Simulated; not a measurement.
# ZrHS2: the cost of one run

Computed with an electronic-structure code (DFT PBE+D3(BJ), scalar-relativistic, plane waves, PAW, unless a step's input says otherwise).

25 further runs of the same task are left out: 25 set aside as unsound or not needed. Runs told in other sessions of the task aren't counted.

## Step 1: Starting point

Symmetry: P3m1, No. 156, trigonal system. The conventional cell has a = 3.649 Å, b = 3.649 Å, c = 19.917 Å, α = 90.00°, β = 90.00°, γ = 120.00°. Zr (site symmetry 3m) is surrounded by 6 S at 2.56 Å. Around S (site symmetry 3m) lie 1 H at 1.06 Å. S (site symmetry 3m) is surrounded by 3 Zr at 2.56 Å. H (site symmetry 3m) is surrounded by 1 S at 1.06 Å.

As a file:

```
Zr S H
1.0
     3.64924    0.00000    0.00000
    -1.82462    3.16034    0.00000
     0.00000    0.00000   19.91731
Zr S H
1 2 1
Direct
  0.00000 0.00000 0.27407
  0.33333 0.66667 0.34730
  0.66667 0.33333 0.20083
  0.33333 0.66667 0.40052
```

This is the geometry of the first run shown, built on a cell relaxed beforehand with the same method.

## Step 2: What is varied

Atoms count from 1 in the order of the input.

H is moved along a line over the surface and along the normal, above a rigid substrate.

- position of H4 along the long diagonal of the hexagonal surface cell, from above S2: 9 values from 0.00 to 5.62 Å, periodic
- height of H4 above the plane of S2: 8 values from −0.30 to 3.11 Å

Nothing else is relaxed. Points are written as (first, second).

## Step 3: The run at (0.00 Å, 1.06 Å)

The cell repeats along c, and a dipole correction in the vacuum removes the field between the copies.

The input, input.yaml:

```yaml
crystal:
  lattice:
    - [3.6492442636, 0.0, 0.0]
    - [-1.8246221318, 3.1603382369, 0.0]
    - [0.0, 0.0, 19.9173085211]
  atoms:
    - { symbol: Zr, position: [0.0, 0.0, 0.2740658586] }
    - { symbol: S, position: [0.3333333333, 0.6666666667, 0.3473013692] }
    - { symbol: S, position: [0.6666666667, 0.3333333333, 0.2008303479] }
    - { symbol: H, position: [0.3333333333, 0.6666666667, 0.4005214114], spin: 1.0 }
basis:
  ecutwfc: 420
kpoints:
  mp_grid: { grid: [9, 9, 1] }
hamiltonian:
  xc: pbe
  pseudopotentials: { kind: paw, paw: { folder: soft_1 } }
  dispersion: d3bj
scf:
  occupations: { method: gaussian, width: 0.05 }
output:
  forces: true
  eigenvalues: true
  populations: true
magnetization:
  spin_polarized: true
efield:
  axis: 3
  dipole_correction: true
  ramp_width: 0.04
```

Run with:

```sh
$ dft run input.yaml --threads 1 --pin off --max-ram 3072MiB --backend cpu --events-out ev --progress --plain --runs-dir out
```

**Question.** How long does this run take on 1 thread of Intel Xeon Platinum 8488C (Sapphire Rapids), shared host, and how much memory does it need?

About 17 s, with a peak of 0.49 GiB.
